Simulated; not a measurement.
**La3Si2F: one candidate of a structure search**

Aim: relax a trial structure of La3Si2F and see where it ends.

Computed with an electronic-structure code (DFT PBE, scalar-relativistic, plane waves, PAW, unless a step's input says otherwise).

## Step 1: The system as given

It takes space group I4/mmm (No. 139, tetragonal). The conventional cell has a = 6.072 Å, b = 6.072 Å, c = 7.099 Å, α = 90.00°, β = 90.00°, γ = 90.00°. La (site symmetry 4/mmm) has 2 Si at 2.21 Å in its first shell of neighbours. La (site symmetry mmm) is surrounded by 2 La at 3.04 Å and 2 F at 3.04 Å and 4 Si at 3.32 Å. Around Si (site symmetry 4mm) lie 1 F at 1.34 Å and 1 La at 2.21 Å. F (site symmetry 4/mmm) is surrounded by 2 Si at 1.34 Å.

Coordinates:

```
CELL_PARAMETERS angstrom
-3.03586 3.03586 3.54959
3.03586 -3.03586 3.54959
3.03586 3.03586 -3.54959
ATOMIC_POSITIONS crystal
La 0.50000 0.50000 0.00000
La 0.50000 0.00000 0.50000
La 0.00000 0.50000 0.50000
Si 0.18810 0.18810 0.00000
Si 0.81190 0.81190 0.00000
F 0.00000 0.00000 0.00000
```

A structure generator made this guess: random cell by space group and Wyckoff sites (I4/mmm, No. 139). The dimensions are guesses.

## Step 2: The guess as it stands, on a coarse mesh

Input file input.yaml:

```yaml
crystal:
  lattice:
    - [-3.03586338, 3.03586338, 3.5495936]
    - [3.03586338, -3.03586338, 3.5495936]
    - [3.03586338, 3.03586338, -3.5495936]
  atoms:
    - { symbol: La, position: [0.5, 0.5, 0.0] }
    - { symbol: La, position: [0.5, 0.0, 0.5] }
    - { symbol: La, position: [0.0, 0.5, 0.5] }
    - { symbol: Si, position: [0.18809772, 0.18809772, 0.0] }
    - { symbol: Si, position: [0.81190228, 0.81190228, 0.0] }
    - { symbol: F, position: [0.0, 0.0, 0.0] }
basis:
  ecutwfc: 420
kpoints:
  mp_grid: { grid: [4, 4, 4] }
hamiltonian:
  xc: pbe
scf:
  occupations: { method: gaussian, width: 0.1 }
  lower_state_search: "off"
output:
  forces: true
  stress: true
  eigenvalues: true
```

On the command line:

```sh
> dft run input.yaml --threads 1 --pin off --max-ram 2560MiB --backend cpu --events-out ev --progress --plain --runs-dir out
```

Log, cut to the lines that bear on the results:

```text
Warning: RAYON_NUM_THREADS=1 ignored (pool sized by the plan → 1); use --threads N
[...]
Pseudopotentials: kind: paw
Pseudopotential: La, paw, valence charge 11, recommended cutoff 420 eV (normal), La.paw
Pseudopotential: Si, paw, valence charge 4, recommended cutoff 420 eV (normal), Si.paw
Pseudopotential: F, paw, valence charge 7, recommended cutoff 420 eV (normal), F.paw
Functional definition: PBE
[...]
Crystal: 6 atoms, lattice volume = 130.859 Å³
Basis set: ecut = 420 eV, 2563 PW (Γ), exchange–correlation on 80×80×80 points (8 copies of the dense FFT grid, shifted against one another)
Bands: 30, of which v1, the nominal top of the filled ones, is band 24 counted from 1 (23 counted from 0)
Symmetry: 16 space group operations
[...]
SCF converged after 9 iterations
Free energy (F): -20815.596834 eV
[...]
E sigma→0 (E₀):  -20815.584242 eV
Entropy (-TS):   -0.025184 eV (-4.197 meV/atom)
Fermi energy:    12.520348 eV
[...]
--- Forces (eV/Å), atoms counted from 1 ---
  atom   1  La     0.00000000     0.00000000     0.00000000
  atom   2  La     0.00000000     0.00000000    -0.00000000
  atom   3  La     0.00000000     0.00000000     0.00000000
  atom   4  Si     0.00000000    -0.00000000    19.01349531
  atom   5  Si     0.00000000    -0.00000000   -19.01349531
  atom   6  F     -0.00000000     0.00000000    -0.00000000
[...]
--- Stress (GPa, compression-positive) ---
        6.406428      -0.000000       0.000000
       -0.000000       6.406428      -0.000000
        0.000000      -0.000000     120.659287
  P = ⅓ Tr σ = 44.4907 GPa (444.907 kbar)
--- Band table (eV; the first three rows and the last of 13) ---
[...]
```

Wall time 11 s (1 thread of AMD EPYC (Zen 3), shared host); peak memory 0.42 GiB.

From the probe: pressure 44.5 GPa, largest force 19.01 eV/Å, gap on this mesh none (metal). A guess like this is first relaxed loosely on the coarse mesh.

(Continued in part 2 of 3.)
